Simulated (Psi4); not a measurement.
**SiHSF2 (SMILES F[SiH](F)[S]): UMN15/cc-pVTZ (sweep point 6)**

Aim: the vertical ionisation energy of SiHSF2 at UMN15/cc-pVTZ (sweep point 6), from 2 runs. 

The results are computed with Psi4 1.11.

4 further runs of the same task are left out: 4 set aside as unsound or not needed.

### Step 1. The system as given

The species is SiHSF2 (5 atoms), meant as a doublet with charge 0. As SMILES, `F[SiH](F)[S]`. The shape is that of a PBE0-D4/def2-TZVP optimisation.

Bond lengths: F1–Si2 1.583 Å, Si2–F3 1.583 Å, Si2–S4 2.103 Å, Si2–H5 1.474 Å. Angles: F1–Si2–F3 105.5°, F1–Si2–S4 111.8°, F3–Si2–S4 111.9°, F1–Si2–H5 110.0°, F3–Si2–H5 110.0°, S4–Si2–H5 107.6°.

### Step 2. The energy at UMN15/cc-pVTZ (sweep point 6)

Input file calc.py:

```python
import psi4

psi4.set_memory('1600 MB')
psi4.set_num_threads(1)
psi4.core.set_output_file('output.dat', False)

m = psi4.geometry("""
0 2
F     -0.294700    -0.440200     1.515400
Si     0.087400     0.010000     0.046800
F      0.080600     1.592500     0.075600
S     -1.256200    -0.752800    -1.380300
H      1.432800    -0.483300    -0.298900
symmetry c1
""")

psi4.set_options({
    'basis': 'cc-pVTZ',
    'reference': 'uks',
    'puream': True,
    'scf_type': 'pk',
    'dft_radial_points': 99,
    'dft_spherical_points': 590,
    'd_convergence': 1e-08,
    'e_convergence': 1e-08,
    'maxiter': 150,
})

result = psi4.energy("mn15")
print('E =', round(result, 9))
```

Launch:

```console
python calc.py
```

output.dat:

```text
[...]
  Running in c1 symmetry.
[...]
  Nuclear repulsion =  219.048892368938851
[...]
  Multiplicity = 2
[...]
  Nalpha       = 25
  Nbeta        = 24
[...]
    Number of basis functions: 142
[...]
   @UKS iter   1:  -887.70283288476605   -4.65238e-01   4.21219e-03 DIIS/ADIIS
[...]
   @UKS iter  14:  -887.80564499296872   -1.09139e-11   5.50727e-09 DIIS
[...]
   @S^2 Observed:                7.530813410E-01
[...]
    Orbital Energies [Eh]
    ---------------------
    Alpha Occupied:
       1A    -87.904182     2A    -65.399753     3A    -24.302633
       4A    -24.302608     5A     -7.758395     6A     -5.962542
       7A     -5.949236     8A     -5.942189     9A     -5.252283
      10A     -3.779519    11A     -3.778454    12A     -3.776757
      13A     -1.260401    14A     -1.238609    15A     -0.782781
      16A     -0.627890    17A     -0.567809    18A     -0.552532
      19A     -0.539173    20A     -0.509319    21A     -0.494218
      22A     -0.469003    23A     -0.397452    24A     -0.366661
      25A     -0.345047
    Alpha Virtual:
[...]
  @UKS Final Energy:  -887.80564499296872
   => Energetics <=
    Nuclear Repulsion Energy =            219.0488923689388514
    One-Electron Energy =               -1666.5906078188436368
    Two-Electron Energy =                 598.3282018553510397
    DFT Exchange-Correlation Energy =     -38.5921313984149847
    Empirical Dispersion Energy =           0.0000000000000000
    VV10 Nonlocal Energy =                  0.0000000000000000
    Total Energy =                       -887.8056449929687233
[...]
 Multipole Moments:
 ------------------------------------------------------------------------------------
     Multipole            Electronic (a.u.)      Nuclear  (a.u.)        Total (a.u.)
 ------------------------------------------------------------------------------------
 L = 1.  Multiply by 2.5417464519 to convert [e a0] to [Debye]
 Dipole X            :         -0.9329092            1.1465921            0.2136829
 Dipole Y            :          1.3654940           -1.5814621           -0.2159681
 Dipole Z            :          1.6844260           -1.9339232           -0.2494972
 Magnitude           :                                                    0.3931303
[...]
```

The script printed:

```text
E = -887.805644993
```

Run time: 86 s. Hardware: 1 thread of Intel Xeon Platinum 8488C (Sapphire Rapids), shared host; peak memory 1.3 GiB.

### Step 3. The singlet cation

Input file f2hssi.py:

```python
import psi4

psi4.set_memory('1600 MB')
psi4.set_num_threads(1)
psi4.core.set_output_file('output.dat', False)

mol = psi4.geometry("""
1 1
F     -0.294700    -0.440200     1.515400
Si     0.087400     0.010000     0.046800
F      0.080600     1.592500     0.075600
S     -1.256200    -0.752800    -1.380300
H      1.432800    -0.483300    -0.298900
units angstrom
symmetry c1
""")

psi4.set_options({
    'reference': 'rks',
    'puream': True,
    'scf_type': 'pk',
    'dft_radial_points': 99,
    'dft_spherical_points': 590,
    'd_convergence': 1e-08,
    'e_convergence': 1e-08,
})

energy_value = psi4.energy('mn15/cc-pVTZ')
print('E =', round(energy_value, 9))
```

Launch:

```console
python f2hssi.py
```

output.dat:

```text
[...]
  Running in c1 symmetry.
[...]
  Nuclear repulsion =  219.048892368938851
[...]
  Multiplicity = 1
[...]
  Nalpha       = 24
  Nbeta        = 24
[...]
    Number of basis functions: 142
[...]
   @RKS iter   1:  -887.24579443935693   -8.19912e-03   4.17363e-03 ADIIS/DIIS
[...]
   @RKS iter  15:  -887.36182419272131   -8.86757e-12   5.70502e-09 DIIS
[...]
    Orbital Energies [Eh]
    ---------------------
    Doubly Occupied:
       1A    -88.260397     2A    -65.640514     3A    -24.508724
       4A    -24.508699     5A     -8.108086     6A     -6.323354
       7A     -6.294239     8A     -6.286568     9A     -5.493291
      10A     -4.020942    11A     -4.019059    12A     -4.017622
      13A     -1.462700    14A     -1.440140    15A     -1.072646
      16A     -0.841585    17A     -0.766594    18A     -0.760363
      19A     -0.752074    20A     -0.709227    21A     -0.701580
      22A     -0.692854    23A     -0.648678    24A     -0.628567
[...]
  @RKS Final Energy:  -887.36182419272131
   => Energetics <=
    Nuclear Repulsion Energy =            219.0488923689388514
    One-Electron Energy =               -1654.0046918295361138
    Two-Electron Energy =                 585.9840514491677368
    DFT Exchange-Correlation Energy =     -38.3900761812918105
    Empirical Dispersion Energy =           0.0000000000000000
    VV10 Nonlocal Energy =                  0.0000000000000000
    Total Energy =                       -887.3618241927213148
[...]
 Multipole Moments:
 ------------------------------------------------------------------------------------
     Multipole            Electronic (a.u.)      Nuclear  (a.u.)        Total (a.u.)
 ------------------------------------------------------------------------------------
 L = 1.  Multiply by 2.5417464519 to convert [e a0] to [Debye]
 Dipole X            :         -1.3614717            1.1465921           -0.2148796
 Dipole Y            :          0.4787085           -1.5814621           -1.1027536
 Dipole Z            :          0.3207594           -1.9339232           -1.6131638
 Magnitude           :                                                    1.9658424
[...]
```

Standard output:

```text
E = -887.361824193
```

Wall time 66 s (1 thread of Intel Xeon Platinum 8488C (Sapphire Rapids), shared host); peak memory 1.3 GiB.

### Step 4. Results

At UMN15/cc-pVTZ (sweep point 6):

```
                                          quantity          value
                      doublet SiHSF2: total energy  -887.80564 Eh
                     doublet SiHSF2: dipole moment         1.00 D
doublet SiHSF2: HOMO energy (highest over α and β)       -8.93 eV
 doublet SiHSF2: LUMO energy (lowest over α and β)       -4.60 eV
                              doublet SiHSF2: ⟨S²⟩          0.753
                      singlet cation: total energy  -887.36182 Eh
                       singlet cation: HOMO energy      -17.10 eV
                       singlet cation: LUMO energy      -13.96 eV
                     singlet cation: HOMO–LUMO gap        3.15 eV
vertical ionisation energy (to the singlet cation)      12.077 eV
```

In words: The vertical ionisation energy comes to 12.08 eV (279 kcal/mol). Only the singlet of the ionised species was computed; a triplet could lie lower.
